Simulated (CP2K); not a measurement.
# C2H5BFNS (SMILES FC1(S)BNC1): GFN1-xTB

Aim: the energy difference between two shapes of C2H5BFNS at GFN1-xTB, from 2 runs. 

The calculation is run with CP2K 2026.2.

2 further runs of the same task are left out: 2 set aside as unsound or not needed.

## Step 1: The system as given

C2H5BFNS has 11 atoms, charge 0, and is taken as a singlet. As SMILES, `FC1(S)BNC1`. Geometry: a rough force-field guess. This is one conformer, not always the lowest.

Bond lengths: F1–C2 1.390 Å, C2–S3 1.789 Å, C2–B4 1.540 Å, B4–N5 1.539 Å, C2–C6 1.508 Å, N5–C6 1.435 Å, S3–H7 1.433 Å, B4–H8 1.196 Å, N5–H9 1.016 Å, C6–H10 1.117 Å, C6–H11 1.091 Å. Some angles: F1–C2–S3 110.3°, F1–C2–B4 115.5°, F1–C2–C6 115.5°, S3–C2–B4 111.1°, S3–C2–C6 114.3°, B4–C2–C6 88.7°, C2–B4–N5 87.3°, B4–N5–C6 91.4°, C2–C6–N5 92.5°, C2–S3–H7 94.7°.

## Step 2: Energy and forces at GFN1-xTB

Contents of calc.inp:

```
&GLOBAL
   PROJECT_NAME calc
   RUN_TYPE ENERGY_FORCE
   PRINT_LEVEL MEDIUM
&END

&FORCE_EVAL
   METHOD Quickstep
   &DFT
      &QS
         METHOD XTB
         EPS_DEFAULT 1.0E-10
         &XTB
            GFN_TYPE 1
            CHECK_ATOMIC_CHARGES F
         &END
      &END
      ! isolated system
      &POISSON
         PERIODIC NONE
         POISSON_SOLVER ANALYTIC
      &END
      ! self-consistent field
      &SCF
         SCF_GUESS ATOMIC
         EPS_SCF 1.0E-06
         MAX_SCF 50
         &OT
            MINIMIZER DIIS
            PRECONDITIONER FULL_ALL
         &END
         &OUTER_SCF
            EPS_SCF 1.0E-06
            MAX_SCF 5
         &END
      &END
      ! extra output
      &PRINT
         &MOMENTS
            PERIODIC F
            REFERENCE COM
            MAX_MOMENT 1
         &END
         &MO_CUBES
            NLUMO 3
            NHOMO -1
            WRITE_CUBE F
         &END
         &HIRSHFELD OFF
         &END
      &END
   &END
   ! atoms, cell and kinds
   &SUBSYS
      &CELL
         ABC 20.5 18.8 18.6
         PERIODIC NONE
      &END
      &COORD
         F      0.162900    -1.331500    -1.319900
         C      0.265300    -0.589600    -0.149000
         S      1.713000    -1.087500     0.776200
         B     -0.988400    -0.583900     0.745400
         N     -1.084800     0.928300     0.477900
         C      0.114200     0.901700    -0.310500
         H      2.640300    -0.736200    -0.257800
         H     -1.701900    -1.371700     1.294000
         H     -1.905300     1.145100    -0.080700
         H      0.931200     1.477300     0.189100
         H     -0.081100     1.191000    -1.344200
      &END
      &TOPOLOGY
         &CENTER_COORDINATES
         &END
      &END
   &END
   &PRINT
      &FORCES ON
      &END
   &END
&END
```

Started as:

```sh
$ OMP_NUM_THREADS=1 cp2k.psmp -i calc.inp > calc.out 2>&1
```

What it wrote:

```text
CP2K| version string:                                       CP2K version 2026.2
[...]
 GLOBAL| Method name                                                        CP2K
[...]
 GLOBAL| Run type                                                   ENERGY_FORCE
[...]
                             - Atoms:                                         11
[...]
                             - Spherical basis functions:                     39
[...]
 Number of electrons:                                                         34
[...]
     1 OT DIIS     0.15E+00    0.0     0.06515794       -20.2076398955 -2.02E+01
[...]
    12 OT DIIS     0.15E+00    0.0     0.00000055       -20.3236957929 -9.77E-11
  *** SCF run converged in    12 steps ***
[...]
 TB_DIPOLE| Moment [Debye]         -0.34485861       1.22538942       0.22913000
 TB_DIPOLE| Derivative [a.u.]       0.00000000       0.00000000       0.00000000
[...]
 ENERGY| Total FORCE_EVAL ( QS ) energy [hartree]            -20.323695792914460
 FORCES| Atomic forces [hartree/bohr]
 FORCES|   Atom     x               y               z               |f|
 FORCES|      1  2.79460627E-03  8.75796748E-03  3.38195308E-03   9.79537775E-03
 FORCES|      2  2.49617163E-02 -2.65362708E-02 -6.21088750E-04   3.64368865E-02
 FORCES|      3  3.40586425E-02  4.17985740E-03 -2.88476010E-02   4.48290801E-02
 FORCES|      4 -3.01840256E-02  3.25931337E-02 -1.21454559E-04   4.44229954E-02
 FORCES|      5 -3.19704403E-02 -4.30760514E-02  2.05518101E-02   5.74459063E-02
 FORCES|      6  2.27496702E-02  1.35642834E-02 -1.72530025E-02   3.16101784E-02
 FORCES|      7 -2.20187611E-02 -9.10582842E-03  2.86123882E-02   3.72345365E-02
 FORCES|      8  4.01335277E-03  9.33664398E-03 -4.02248354E-04   1.01706305E-02
 FORCES|      9  2.80173172E-05  9.06889323E-03  8.31088223E-03   1.23010720E-02
 FORCES|     10 -9.92895997E-03 -4.64508521E-03 -1.23833058E-02   1.65380569E-02
 FORCES|     11  5.49618159E-03  5.86245661E-03 -1.22833263E-03   8.12928106E-03
 FORCES| Sum    -6.50521303E-17  1.95156391E-16 -1.67400815E-16
 FORCES| Total atomic force                                       2.65218456E-16
[...]
```

Wall time 0.36 s (1 thread of Arm Neoverse V2, shared host).

## Step 3: The distorted shape

Contents of molecule.inp:

```
&GLOBAL
    PROJECT molecule
    RUN_TYPE ENERGY_FORCE
    PRINT_LEVEL MEDIUM
&END
&FORCE_EVAL
    METHOD Quickstep
    &DFT
        &QS
            METHOD XTB
            EPS_DEFAULT 1.0E-10
            &XTB
                GFN_TYPE 1
                CHECK_ATOMIC_CHARGES F
            &END
        &END
        &POISSON
            PERIODIC NONE
            POISSON_SOLVER ANALYTIC
        &END
        &SCF
            SCF_GUESS ATOMIC
            EPS_SCF 1.0E-06
            MAX_SCF 50
            &OT
                MINIMIZER DIIS
                PRECONDITIONER FULL_ALL
            &END
            &OUTER_SCF
                EPS_SCF 1.0E-06
                MAX_SCF 5
            &END
        &END
        &PRINT
            &MOMENTS
                PERIODIC F
                REFERENCE COM
                MAX_MOMENT 1
            &END
            &MO_CUBES
                NLUMO 3
                NHOMO -1
                WRITE_CUBE F
            &END
            &HIRSHFELD OFF
            &END
        &END
    &END
    &SUBSYS
        &CELL
            ABC 20.5 19 18.7
            PERIODIC NONE
        &END
        &COORD
            F      0.140242    -1.315061    -1.264425
            C      0.269629    -0.572077    -0.142497
            S      1.716876    -1.090068     0.770044
            B     -0.987037    -0.648392     0.714232
            N     -1.088381     0.986180     0.497229
            C      0.081372     0.908061    -0.344236
            H      2.664941    -0.750900    -0.237738
            H     -1.666639    -1.444184     1.297664
            H     -1.869766     1.146847    -0.044091
            H      0.963953     1.521370     0.157226
            H     -0.150529     1.247071    -1.385550
        &END
        &TOPOLOGY
            &CENTER_COORDINATES
            &END
        &END
    &END
    &PRINT
        &FORCES ON
        &END
    &END
&END
```

Started as:

```sh
$ OMP_NUM_THREADS=1 cp2k.psmp -i molecule.inp > molecule.out 2>&1
```

What it wrote:

```text
CP2K| version string:                                       CP2K version 2026.2
[...]
 GLOBAL| Method name                                                        CP2K
[...]
 GLOBAL| Run type                                                   ENERGY_FORCE
[...]
                             - Atoms:                                         11
[...]
                             - Spherical basis functions:                     39
[...]
 Number of electrons:                                                         34
[...]
     1 OT DIIS     0.15E+00    0.0     0.07036325       -20.1752162939 -2.02E+01
[...]
    12 OT DIIS     0.15E+00    0.0     0.00000093       -20.3044333272 -3.34E-10
  *** SCF run converged in    12 steps ***
[...]
 TB_DIPOLE| Moment [Debye]         -0.22858602       0.69765698       0.05727832
 TB_DIPOLE| Derivative [a.u.]       0.00000000       0.00000000       0.00000000
[...]
 ENERGY| Total FORCE_EVAL ( QS ) energy [hartree]            -20.304433327273383
 FORCES| Atomic forces [hartree/bohr]
 FORCES|   Atom     x               y               z               |f|
 FORCES|      1  3.99039005E-03 -7.04401048E-03 -2.27040727E-02   2.41042779E-02
 FORCES|      2  2.13816308E-02 -1.47478689E-02  1.46380328E-03   2.60156971E-02
 FORCES|      3  3.41441400E-02  5.90758896E-03 -2.31187792E-02   4.16557302E-02
 FORCES|      4 -3.37484377E-02  5.97767304E-02  1.71743175E-02   7.07613717E-02
 FORCES|      5  1.48261338E-02 -7.96897047E-02  4.37235873E-02   9.20978575E-02
 FORCES|      6  4.26664149E-02  3.91239352E-02 -5.72439843E-03   5.81710753E-02
 FORCES|      7 -2.26757154E-02 -7.79590890E-03  2.54072273E-02   3.49355329E-02
 FORCES|      8  3.41012749E-03  9.68988022E-03 -3.70776658E-03   1.09210934E-02
 FORCES|      9 -4.29238911E-02  1.77948161E-02 -2.11484553E-02   5.10526500E-02
 FORCES|     10 -3.08961422E-02 -1.85630517E-02 -2.47978638E-02   4.37503433E-02
 FORCES|     11  9.82534934E-03 -4.45240622E-03  1.34324006E-02   1.72276173E-02
 FORCES| Sum     2.35922393E-16  3.46077333E-16 -2.02962647E-16
 FORCES| Total atomic force                                       4.65427472E-16
[...]
```

Wall time 0.36 s (1 thread of Arm Neoverse V2, shared host).

## Step 4: Outcome

Level: GFN1-xTB.

```
                                                  quantity          value
                                 first shape: total energy   -20.32370 Eh
    first shape: dipole moment (from atomic charges alone)         1.29 D
                                  first shape: HOMO energy      -11.13 eV
                            first shape: dispersion energy  -10.69 kJ/mol
                     first shape: largest force on an atom     2.954 eV/Å
                             distorted shape: total energy   -20.30443 Eh
distorted shape: dipole moment (from atomic charges alone)         0.74 D
                              distorted shape: HOMO energy      -11.14 eV
                        distorted shape: dispersion energy  -10.66 kJ/mol
                 distorted shape: largest force on an atom     4.736 eV/Å
                    energy change with the atoms displaced       0.524 eV
```

What this shows: With the atoms displaced the energy rises by 0.52 eV (50.6 kJ/mol). The first shape isn't relaxed at this level, so the change isn't measured from a minimum. The largest force (first shape) is 2.95 eV/Å: the shape isn't a stationary point for this species at this level. The dipole (first shape) comes from point charges on the atoms alone, without atomic dipoles, so it is partial. The dipole (distorted shape) comes from point charges on the atoms alone, without atomic dipoles, so it is partial.
